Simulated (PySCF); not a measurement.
**At²⁺ (quartet) at other levels of theory**

Starting from one script, swap the method and compare what comes out for At²⁺ (quartet).

Program: PySCF 2.14.0. Level of theory: method and basis as typed in the scripts. These are calculated values, not measurements.

3 further runs of the same task are left out: 1 for a known fault of the program, 2 that didn't finish.

**1. The atom**

At²⁺ (quartet): 1 atom, charge 2, spin multiplicity 4.

**2. Base script**

File input.py:

```python
from pyscf import gto, scf, mp

mol = gto.M(
    atom='At 0 0 0',
    basis='x2c-svpall',
    charge=2,
    spin=3,
    symmetry=True,
    verbose=3,
)
mf = scf.UHF(mol)
mf = mf.sfx2c1e()
mf.kernel()
mp.MP2(mf, frozen=34).kernel()
mf.dip_moment()
print('orbital energies (hartree):', [e[max(0, n-3):n+3].round(4) for e, n in zip(mf.mo_energy, mol.nelec)])
```

Run with:

```
> OMP_NUM_THREADS=1 python input.py
```

Its log is not repeated here.

It gives: E(SCF) = -22870.483774 Eh, E(MP2) − E(SCF) = -0.32134 Eh, ⟨S²⟩ = 3.753.

The quartet is typed in the script; nothing here shows that it is the ground state.

**3. X3lyp (UKS)**

Run 1 changes functional: none (Hartree–Fock) → x3lyp; SCF type: UHF → UKS; step after the SCF: mp2 → analyze.

File input.py:

```python
from pyscf import gto, dft

mol = gto.M(
    atom='At 0 0 0',
    basis='x2c-svpall',
    charge=2,
    spin=3,
    symmetry=True,
    verbose=3,
)
mf = dft.UKS(mol, xc='x3lyp')
mf = mf.sfx2c1e()
mf.kernel()
mf.analyze()
print('orbital energies (hartree):', [e[max(0, n-3):n+3].round(4) for e, n in zip(mf.mo_energy, mol.nelec)])
```

Run with:

```
> OMP_NUM_THREADS=1 python input.py
```

Standard output:

```text
converged SCF energy = -22876.7628409088  <S^2> = 3.7506504  2S+1 = 4.0003252
TODO: total wave-function symmetry for SO3
alpha occupancy for each irrep:    s+0  p-1  p+0  p+1  d-2  d-1  d+0  d+1  d+2  f-3  f-2  f-1  f+0  f+1  f+2  f+3
                                    12    0    0    0    0    0    0    0    0    0    0    0    0    0    0    0
beta  occupancy for each irrep:    s+0  p-1  p+0  p+1  d-2  d-1  d+0  d+1  d+2  f-3  f-2  f-1  f+0  f+1  f+2  f+3
                                    12    0    0    0    0    0    0    0    0    0    0    0    0    0    0    0
**** MO energy ****
alpha MO #1 (s+0 #1), energy= -3518.42917827467 occ= 1
alpha MO #2 (s+0 #2), energy= -639.615864241199 occ= 1
alpha MO #3 (p-1 #1), energy= -547.166319875474 occ= 1
alpha MO #4 (p+0 #1), energy= -547.166319875494 occ= 1
alpha MO #5 (p+1 #1), energy= -547.166319875492 occ= 1
alpha MO #6 (s+0 #3), energy= -157.180744758988 occ= 1
alpha MO #7 (p-1 #2), energy= -130.750740852688 occ= 1
alpha MO #8 (p+0 #2), energy= -130.750740852653 occ= 1
alpha MO #9 (p+1 #2), energy= -130.750740852645 occ= 1
alpha MO #10 (d-2 #1), energy= -103.573778424202 occ= 1
alpha MO #11 (d-1 #1), energy= -103.573778424211 occ= 1
alpha MO #12 (d+0 #1), energy= -103.573778424204 occ= 1
alpha MO #13 (d+1 #1), energy= -103.573778424203 occ= 1
alpha MO #14 (d+2 #1), energy= -103.573778424199 occ= 1
alpha MO #15 (s+0 #4), energy= -37.8464524868476 occ= 1
alpha MO #16 (p+1 #3), energy= -29.1108544115136 occ= 1
alpha MO #17 (p-1 #3), energy= -29.1108544114838 occ= 1
alpha MO #18 (p+0 #3), energy= -29.1108544114787 occ= 1
alpha MO #19 (d-2 #2), energy= -18.9583330878076 occ= 1
alpha MO #20 (d-1 #2), energy= -18.9583330878072 occ= 1
alpha MO #21 (d+0 #2), energy= -18.9583330877983 occ= 1
alpha MO #22 (d+1 #2), energy= -18.9583330878012 occ= 1
alpha MO #23 (d+2 #2), energy= -18.9583330877779 occ= 1
alpha MO #24 (f-3 #1), energy= -8.02492773471394 occ= 1
alpha MO #25 (f-2 #1), energy= -8.02492773469626 occ= 1
alpha MO #26 (f-1 #1), energy= -8.02492773470506 occ= 1
alpha MO #27 (f+0 #1), energy= -8.02492773472598 occ= 1
alpha MO #28 (f+1 #1), energy= -8.024927734707 occ= 1
alpha MO #29 (f+2 #1), energy= -8.02492773471312 occ= 1
alpha MO #30 (f+3 #1), energy= -8.02492773471404 occ= 1
alpha MO #31 (s+0 #5), energy= -7.73253679378772 occ= 1
alpha MO #32 (p-1 #4), energy= -5.17949388572272 occ= 1
alpha MO #33 (p+0 #4), energy= -5.17949388572508 occ= 1
alpha MO #34 (p+1 #4), energy= -5.17949388572351 occ= 1
alpha MO #35 (d-2 #3), energy= -2.2291543373753 occ= 1
alpha MO #36 (d-1 #3), energy= -2.22915433737996 occ= 1
alpha MO #37 (d+0 #3), energy= -2.22915433736448 occ= 1
alpha MO #38 (d+1 #3), energy= -2.22915433738406 occ= 1
alpha MO #39 (d+2 #3), energy= -2.22915433736433 occ= 1
alpha MO #40 (s+0 #6), energy= -1.46252980019017 occ= 1
alpha MO #41 (p+0 #5), energy= -0.92143242554736 occ= 1
alpha MO #42 (p-1 #5), energy= -0.921432425428753 occ= 1
alpha MO #43 (p+1 #5), energy= -0.921432425387727 occ= 1
alpha MO #44 (s+0 #7), energy= -0.274492768678782 occ= 0
alpha MO #45 (d-2 #4), energy= -0.268046860895263 occ= 0
alpha MO #46 (d-1 #4), energy= -0.26804686092533 occ= 0
alpha MO #47 (d+0 #4), energy= -0.268046860887265 occ= 0
alpha MO #48 (d+1 #4), energy= -0.268046860921945 occ= 0
alpha MO #49 (d+2 #4), energy= -0.268046860902516 occ= 0
alpha MO #50 (p-1 #6), energy= -0.0189850318958755 occ= 0
alpha MO #51 (p+0 #6), energy= -0.0189850320619125 occ= 0
alpha MO #52 (p+1 #6), energy= -0.0189850318061673 occ= 0
alpha MO #53 (f-3 #2), energy= 1.45630870048181 occ= 0
alpha MO #54 (f-1 #2), energy= 1.45630870046965 occ= 0
alpha MO #55 (f+0 #2), energy= 1.45630870047941 occ= 0
alpha MO #56 (f+1 #2), energy= 1.4563087004652 occ= 0
alpha MO #57 (f+2 #2), energy= 1.45630870046899 occ= 0
alpha MO #58 (f+3 #2), energy= 1.45630870047629 occ= 0
alpha MO #59 (f-2 #2), energy= 1.45630870051425 occ= 0
alpha MO #60 (p-1 #7), energy= 3.75752223779909 occ= 0
alpha MO #61 (p+0 #7), energy= 3.75752223777274 occ= 0
alpha MO #62 (p+1 #7), energy= 3.7575222377936 occ= 0
beta  MO #1 (s+0 #1), energy= -3518.42606584775 occ= 1
beta  MO #2 (s+0 #2), energy= -639.614424887493 occ= 1
beta  MO #3 (p-1 #1), energy= -547.163696996381 occ= 1
beta  MO #4 (p+0 #1), energy= -547.163696996401 occ= 1
beta  MO #5 (p+1 #1), energy= -547.163696996398 occ= 1
beta  MO #6 (s+0 #3), energy= -157.178461755674 occ= 1
beta  MO #7 (p-1 #2), energy= -130.747873859148 occ= 1
beta  MO #8 (p+0 #2), energy= -130.747873859114 occ= 1
beta  MO #9 (p+1 #2), energy= -130.747873859106 occ= 1
beta  MO #10 (d-2 #1), energy= -103.571813992289 occ= 1
beta  MO #11 (d-1 #1), energy= -103.571813992298 occ= 1
beta  MO #12 (d+0 #1), energy= -103.571813992291 occ= 1
beta  MO #13 (d+1 #1), energy= -103.571813992289 occ= 1
beta  MO #14 (d+2 #1), energy= -103.571813992285 occ= 1
beta  MO #15 (s+0 #4), energy= -37.8420916121261 occ= 1
beta  MO #16 (p-1 #3), energy= -29.1060709212598 occ= 1
beta  MO #17 (p+0 #3), energy= -29.1060709212552 occ= 1
beta  MO #18 (p+1 #3), energy= -29.1060709212894 occ= 1
beta  MO #19 (d-2 #2), energy= -18.9544820756925 occ= 1
beta  MO #20 (d-1 #2), energy= -18.9544820756925 occ= 1
beta  MO #21 (d+0 #2), energy= -18.9544820756837 occ= 1
beta  MO #22 (d+1 #2), energy= -18.9544820756864 occ= 1
beta  MO #23 (d+2 #2), energy= -18.9544820756628 occ= 1
beta  MO #24 (f-3 #1), energy= -8.0211787389896 occ= 1
beta  MO #25 (f-2 #1), energy= -8.02117873897221 occ= 1
beta  MO #26 (f-1 #1), energy= -8.02117873898121 occ= 1
beta  MO #27 (f+0 #1), energy= -8.02117873900213 occ= 1
beta  MO #28 (f+1 #1), energy= -8.02117873898306 occ= 1
beta  MO #29 (f+2 #1), energy= -8.02117873898909 occ= 1
beta  MO #30 (f+3 #1), energy= -8.02117873898973 occ= 1
beta  MO #31 (s+0 #5), energy= -7.72019605955455 occ= 1
beta  MO #32 (p-1 #4), energy= -5.16723294290331 occ= 1
beta  MO #33 (p+0 #4), energy= -5.16723294290725 occ= 1
beta  MO #34 (p+1 #4), energy= -5.16723294290341 occ= 1
beta  MO #35 (d-2 #3), energy= -2.21161634527691 occ= 1
beta  MO #36 (d-1 #3), energy= -2.21161634528339 occ= 1
beta  MO #37 (d+0 #3), energy= -2.21161634526819 occ= 1
beta  MO #38 (d+1 #3), energy= -2.21161634528688 occ= 1
beta  MO #39 (d+2 #3), energy= -2.21161634526597 occ= 1
beta  MO #40 (s+0 #6), energy= -1.36279770873237 occ= 1
beta  MO #41 (p-1 #5), energy= -0.779955023646287 occ= 0
beta  MO #42 (p+0 #5), energy= -0.779955023777562 occ= 0
beta  MO #43 (p+1 #5), energy= -0.779955023599419 occ= 0
beta  MO #44 (s+0 #7), energy= -0.249473963101941 occ= 0
beta  MO #45 (d-2 #4), energy= -0.208255500021259 occ= 0
beta  MO #46 (d-1 #4), energy= -0.208255500049469 occ= 0
beta  MO #47 (d+0 #4), energy= -0.208255500011067 occ= 0
beta  MO #48 (d+1 #4), energy= -0.208255500046706 occ= 0
beta  MO #49 (d+2 #4), energy= -0.208255500028511 occ= 0
beta  MO #50 (p-1 #6), energy= 0.0123050063685866 occ= 0
beta  MO #51 (p+0 #6), energy= 0.0123050062098233 occ= 0
beta  MO #52 (p+1 #6), energy= 0.0123050064547132 occ= 0
beta  MO #53 (f-3 #2), energy= 1.46327073658058 occ= 0
beta  MO #54 (f-2 #2), energy= 1.46327073661242 occ= 0
beta  MO #55 (f-1 #2), energy= 1.46327073656737 occ= 0
beta  MO #56 (f+0 #2), energy= 1.46327073657715 occ= 0
beta  MO #57 (f+1 #2), energy= 1.46327073656319 occ= 0
beta  MO #58 (f+2 #2), energy= 1.46327073656717 occ= 0
beta  MO #59 (f+3 #2), energy= 1.46327073657506 occ= 0
beta  MO #60 (p-1 #7), energy= 3.7852928601112 occ= 0
beta  MO #61 (p+0 #7), energy= 3.7852928600824 occ= 0
beta  MO #62 (p+1 #7), energy= 3.78529286010655 occ= 0
 ** Mulliken pop alpha/beta on meta-lowdin orthogonal AOs **
 ** Mulliken atomic charges   ( Nelec_alpha | Nelec_beta ) **
charge of  0At =      2.00000  (    43.00000     40.00000 )
Dipole moment(X, Y, Z, Debye):  0.00000, -0.00000,  0.00000
orbital energies (hartree): [array([-0.9214, -0.9214, -0.9214, -0.2745, -0.268 , -0.268 ]), array([-2.2116, -2.2116, -1.3628, -0.78  , -0.78  , -0.78  ])]
```

Run time: 5 s. Hardware: 1 thread of Arm Neoverse V2, shared host; peak memory 0.2 GiB.

Result: E(SCF) = -22876.762841 Eh, ⟨S²⟩ = 3.751.

**4. MP2**

Run 2 changes frozen orbitals: 34 → none.

Edit input.py of step 2 so:

```diff
@@ -13,3 +13,3 @@
 mf.kernel()
-mp.MP2(mf, frozen=34).kernel()
+mp.MP2(mf).kernel()
 mf.dip_moment()
```

Run with:

```
> OMP_NUM_THREADS=1 python input.py
```

Standard output:

```text
converged SCF energy = -22870.4837738656  <S^2> = 3.7532218  2S+1 = 4.0016106
E(UMP2) = -22870.9230974974  E_corr = -0.439323631800247
E(SCS-UMP2) = -22870.862633791  E_corr = -0.378859925361114
Dipole moment(X, Y, Z, Debye):  0.00000, -0.00000,  0.00000
orbital energies (hartree): [array([-1.0525, -1.0525, -1.0525, -0.1266, -0.1266, -0.1266]), array([-2.5014, -2.5014, -1.4271, -0.5955, -0.5955, -0.5955])]
```

It took 3.6 s on 1 thread of Arm Neoverse V2, shared host.

Result: E(SCF) = -22870.483774 Eh (no change), E(MP2) − E(SCF) = -0.43932 Eh, ⟨S²⟩ = 3.753.

**5. Wb97x (UKS)**

Run 3 changes functional: none (Hartree–Fock) → wb97x; SCF type: UHF → UKS; step after the SCF: mp2 → analyze.

File input.py:

```python
from pyscf import gto, dft

mol = gto.M(
    atom='At 0 0 0',
    basis='x2c-svpall',
    charge=2,
    spin=3,
    symmetry=True,
    verbose=3,
)
mf = dft.UKS(mol, xc='wb97x')
mf = mf.sfx2c1e()
mf.kernel()
mf.analyze()
print('orbital energies (hartree):', [e[max(0, n-3):n+3].round(4) for e, n in zip(mf.mo_energy, mol.nelec)])
```

Run with:

```
> OMP_NUM_THREADS=1 python input.py
```

Standard output:

```text
converged SCF energy = -22878.0045180908  <S^2> = 3.750652  2S+1 = 4.000326
TODO: total wave-function symmetry for SO3
alpha occupancy for each irrep:    s+0  p-1  p+0  p+1  d-2  d-1  d+0  d+1  d+2  f-3  f-2  f-1  f+0  f+1  f+2  f+3
                                    12    0    0    0    0    0    0    0    0    0    0    0    0    0    0    0
beta  occupancy for each irrep:    s+0  p-1  p+0  p+1  d-2  d-1  d+0  d+1  d+2  f-3  f-2  f-1  f+0  f+1  f+2  f+3
                                    12    0    0    0    0    0    0    0    0    0    0    0    0    0    0    0
**** MO energy ****
alpha MO #1 (s+0 #1), energy= -3516.96002895701 occ= 1
alpha MO #2 (s+0 #2), energy= -639.126398217018 occ= 1
alpha MO #3 (p-1 #1), energy= -546.704597422828 occ= 1
alpha MO #4 (p+0 #1), energy= -546.704597422847 occ= 1
alpha MO #5 (p+1 #1), energy= -546.704597422845 occ= 1
alpha MO #6 (s+0 #3), energy= -157.01676988372 occ= 1
alpha MO #7 (p-1 #2), energy= -130.617788945195 occ= 1
alpha MO #8 (p+0 #2), energy= -130.617788945161 occ= 1
alpha MO #9 (p+1 #2), energy= -130.617788945153 occ= 1
alpha MO #10 (d-2 #1), energy= -103.501454869133 occ= 1
alpha MO #11 (d-1 #1), energy= -103.501454869141 occ= 1
alpha MO #12 (d+0 #1), energy= -103.501454869135 occ= 1
alpha MO #13 (d+1 #1), energy= -103.501454869133 occ= 1
alpha MO #14 (d+2 #1), energy= -103.501454869129 occ= 1
alpha MO #15 (s+0 #4), energy= -37.8308320647648 occ= 1
alpha MO #16 (p-1 #3), energy= -29.1126937504181 occ= 1
alpha MO #17 (p+0 #3), energy= -29.1126937504131 occ= 1
alpha MO #18 (p+1 #3), energy= -29.1126937504479 occ= 1
alpha MO #19 (d-2 #2), energy= -18.9939746173465 occ= 1
alpha MO #20 (d-1 #2), energy= -18.993974617346 occ= 1
alpha MO #21 (d+0 #2), energy= -18.9939746173372 occ= 1
alpha MO #22 (d+1 #2), energy= -18.99397461734 occ= 1
alpha MO #23 (d+2 #2), energy= -18.9939746173168 occ= 1
alpha MO #24 (f-3 #1), energy= -8.10339523091337 occ= 1
alpha MO #25 (f-2 #1), energy= -8.10339523089596 occ= 1
alpha MO #26 (f-1 #1), energy= -8.10339523090452 occ= 1
alpha MO #27 (f+0 #1), energy= -8.10339523092535 occ= 1
alpha MO #28 (f+1 #1), energy= -8.10339523090646 occ= 1
alpha MO #29 (f+2 #1), energy= -8.10339523091251 occ= 1
alpha MO #30 (f+3 #1), energy= -8.10339523091351 occ= 1
alpha MO #31 (s+0 #5), energy= -7.81375511331767 occ= 1
alpha MO #32 (p-1 #4), energy= -5.27624536584618 occ= 1
alpha MO #33 (p+0 #4), energy= -5.27624536584885 occ= 1
alpha MO #34 (p+1 #4), energy= -5.27624536584679 occ= 1
alpha MO #35 (d-2 #3), energy= -2.33750426317001 occ= 1
alpha MO #36 (d-1 #3), energy= -2.33750426317469 occ= 1
alpha MO #37 (d+0 #3), energy= -2.33750426315936 occ= 1
alpha MO #38 (d+1 #3), energy= -2.33750426317881 occ= 1
alpha MO #39 (d+2 #3), energy= -2.33750426315904 occ= 1
alpha MO #40 (s+0 #6), energy= -1.57473581244646 occ= 1
alpha MO #41 (p-1 #5), energy= -1.01022553417405 occ= 1
alpha MO #42 (p+0 #5), energy= -1.01022553428703 occ= 1
alpha MO #43 (p+1 #5), energy= -1.01022553413561 occ= 1
alpha MO #44 (s+0 #7), energy= -0.169574721097649 occ= 0
alpha MO #45 (d-2 #4), energy= -0.167926337030757 occ= 0
alpha MO #46 (d-1 #4), energy= -0.167926337062312 occ= 0
alpha MO #47 (d+0 #4), energy= -0.167926337024442 occ= 0
alpha MO #48 (d+1 #4), energy= -0.167926337058454 occ= 0
alpha MO #49 (d+2 #4), energy= -0.167926337037974 occ= 0
alpha MO #50 (p-1 #6), energy= 0.0901301177127909 occ= 0
alpha MO #51 (p+0 #6), energy= 0.0901301175449785 occ= 0
alpha MO #52 (p+1 #6), energy= 0.09013011780337 occ= 0
alpha MO #53 (f-3 #2), energy= 1.55850445879838 occ= 0
alpha MO #54 (f-2 #2), energy= 1.5585044588305 occ= 0
alpha MO #55 (f-1 #2), energy= 1.55850445878566 occ= 0
alpha MO #56 (f+0 #2), energy= 1.55850445879537 occ= 0
alpha MO #57 (f+1 #2), energy= 1.55850445878134 occ= 0
alpha MO #58 (f+2 #2), energy= 1.55850445878521 occ= 0
alpha MO #59 (f+3 #2), energy= 1.55850445879291 occ= 0
alpha MO #60 (p-1 #7), energy= 3.87034855375555 occ= 0
alpha MO #61 (p+0 #7), energy= 3.87034855372852 occ= 0
alpha MO #62 (p+1 #7), energy= 3.87034855374753 occ= 0
beta  MO #1 (s+0 #1), energy= -3516.95709908829 occ= 1
beta  MO #2 (s+0 #2), energy= -639.125024067844 occ= 1
beta  MO #3 (p-1 #1), energy= -546.702056239094 occ= 1
beta  MO #4 (p+0 #1), energy= -546.702056239114 occ= 1
beta  MO #5 (p+1 #1), energy= -546.702056239111 occ= 1
beta  MO #6 (s+0 #3), energy= -157.014713113543 occ= 1
beta  MO #7 (p-1 #2), energy= -130.615220205336 occ= 1
beta  MO #8 (p+0 #2), energy= -130.615220205302 occ= 1
beta  MO #9 (p+1 #2), energy= -130.615220205294 occ= 1
beta  MO #10 (d-2 #1), energy= -103.499566195457 occ= 1
beta  MO #11 (d-1 #1), energy= -103.499566195466 occ= 1
beta  MO #12 (d+0 #1), energy= -103.499566195459 occ= 1
beta  MO #13 (d+1 #1), energy= -103.499566195458 occ= 1
beta  MO #14 (d+2 #1), energy= -103.499566195454 occ= 1
beta  MO #15 (s+0 #4), energy= -37.8271422828704 occ= 1
beta  MO #16 (p-1 #3), energy= -29.1086277652084 occ= 1
beta  MO #17 (p+0 #3), energy= -29.1086277652038 occ= 1
beta  MO #18 (p+1 #3), energy= -29.108627765238 occ= 1
beta  MO #19 (d-2 #2), energy= -18.9903938279074 occ= 1
beta  MO #20 (d-1 #2), energy= -18.9903938279072 occ= 1
beta  MO #21 (d+0 #2), energy= -18.9903938278985 occ= 1
beta  MO #22 (d+1 #2), energy= -18.9903938279011 occ= 1
beta  MO #23 (d+2 #2), energy= -18.9903938278777 occ= 1
beta  MO #24 (f-3 #1), energy= -8.099634428911 occ= 1
beta  MO #25 (f-2 #1), energy= -8.09963442889383 occ= 1
beta  MO #26 (f-1 #1), energy= -8.09963442890258 occ= 1
beta  MO #27 (f+0 #1), energy= -8.09963442892342 occ= 1
beta  MO #28 (f+1 #1), energy= -8.09963442890444 occ= 1
beta  MO #29 (f+2 #1), energy= -8.09963442891038 occ= 1
beta  MO #30 (f+3 #1), energy= -8.09963442891114 occ= 1
beta  MO #31 (s+0 #5), energy= -7.80172929393413 occ= 1
beta  MO #32 (p-1 #4), energy= -5.26535552192208 occ= 1
beta  MO #33 (p+0 #4), energy= -5.26535552192596 occ= 1
beta  MO #34 (p+1 #4), energy= -5.26535552192218 occ= 1
beta  MO #35 (d-2 #3), energy= -2.32139543846502 occ= 1
beta  MO #36 (d-1 #3), energy= -2.32139543847129 occ= 1
beta  MO #37 (d+0 #3), energy= -2.32139543845618 occ= 1
beta  MO #38 (d+1 #3), energy= -2.32139543847483 occ= 1
beta  MO #39 (d+2 #3), energy= -2.32139543845408 occ= 1
beta  MO #40 (s+0 #6), energy= -1.46135243159699 occ= 1
beta  MO #41 (p-1 #5), energy= -0.694531997857334 occ= 0
beta  MO #42 (p+0 #5), energy= -0.694531997989012 occ= 0
beta  MO #43 (p+1 #5), energy= -0.694531997810329 occ= 0
beta  MO #44 (s+0 #7), energy= -0.141259926475262 occ= 0
beta  MO #45 (d-2 #4), energy= -0.132795727061228 occ= 0
beta  MO #46 (d-1 #4), energy= -0.132795727090211 occ= 0
beta  MO #47 (d+0 #4), energy= -0.132795727051981 occ= 0
beta  MO #48 (d+1 #4), energy= -0.1327957270872 occ= 0
beta  MO #49 (d+2 #4), energy= -0.132795727068449 occ= 0
beta  MO #50 (p-1 #6), energy= 0.142747125462936 occ= 0
beta  MO #51 (p+0 #6), energy= 0.142747125306407 occ= 0
beta  MO #52 (p+1 #6), energy= 0.14274712554806 occ= 0
beta  MO #53 (f-3 #2), energy= 1.56180030827125 occ= 0
beta  MO #54 (f-2 #2), energy= 1.56180030830321 occ= 0
beta  MO #55 (f-1 #2), energy= 1.56180030825827 occ= 0
beta  MO #56 (f+0 #2), energy= 1.56180030826798 occ= 0
beta  MO #57 (f+1 #2), energy= 1.561800308254 occ= 0
beta  MO #58 (f+2 #2), energy= 1.56180030825794 occ= 0
beta  MO #59 (f+3 #2), energy= 1.56180030826579 occ= 0
beta  MO #60 (p-1 #7), energy= 3.89525000111962 occ= 0
beta  MO #61 (p+0 #7), energy= 3.89525000109153 occ= 0
beta  MO #62 (p+1 #7), energy= 3.89525000111141 occ= 0
 ** Mulliken pop alpha/beta on meta-lowdin orthogonal AOs **
 ** Mulliken atomic charges   ( Nelec_alpha | Nelec_beta ) **
charge of  0At =      2.00000  (    43.00000     40.00000 )
Dipole moment(X, Y, Z, Debye):  0.00000, -0.00000,  0.00000
orbital energies (hartree): [array([-1.0102, -1.0102, -1.0102, -0.1696, -0.1679, -0.1679]), array([-2.3214, -2.3214, -1.4614, -0.6945, -0.6945, -0.6945])]
```

Run time: 17 s. Hardware: 1 thread of Arm Neoverse V2, shared host.

Result: E(SCF) = -22878.004518 Eh, ⟨S²⟩ = 3.751.

**6. Comparison**

| run | E(SCF) (hartree) | from base (eV) | gap, α spin (eV) | after the SCF |
| --- | --- | --- | --- | --- |
| base | -22870.483774 | 0 | 25.20 | MP2 correlation -8.744 eV, core frozen |
| x3lyp (UKS) | -22876.762841 | not comparable | 17.60 | n/a |
| MP2 | -22870.483774 | 0.0000 | 25.20 | MP2 correlation -11.955 eV |
| wb97x (UKS) | -22878.004518 | not comparable | 22.87 | n/a |

Wall time on 1 thread of Arm Neoverse V2, shared host, start-up included: base 3.4 s; x3lyp (UKS) 5 s; MP2 3.6 s; wb97x (UKS) 17 s.

**Reading.** Total energies of different functionals can't be compared with each other; differences within one functional can. The dearest run is “wb97x (UKS)”, at 17 s against 3.4 s.
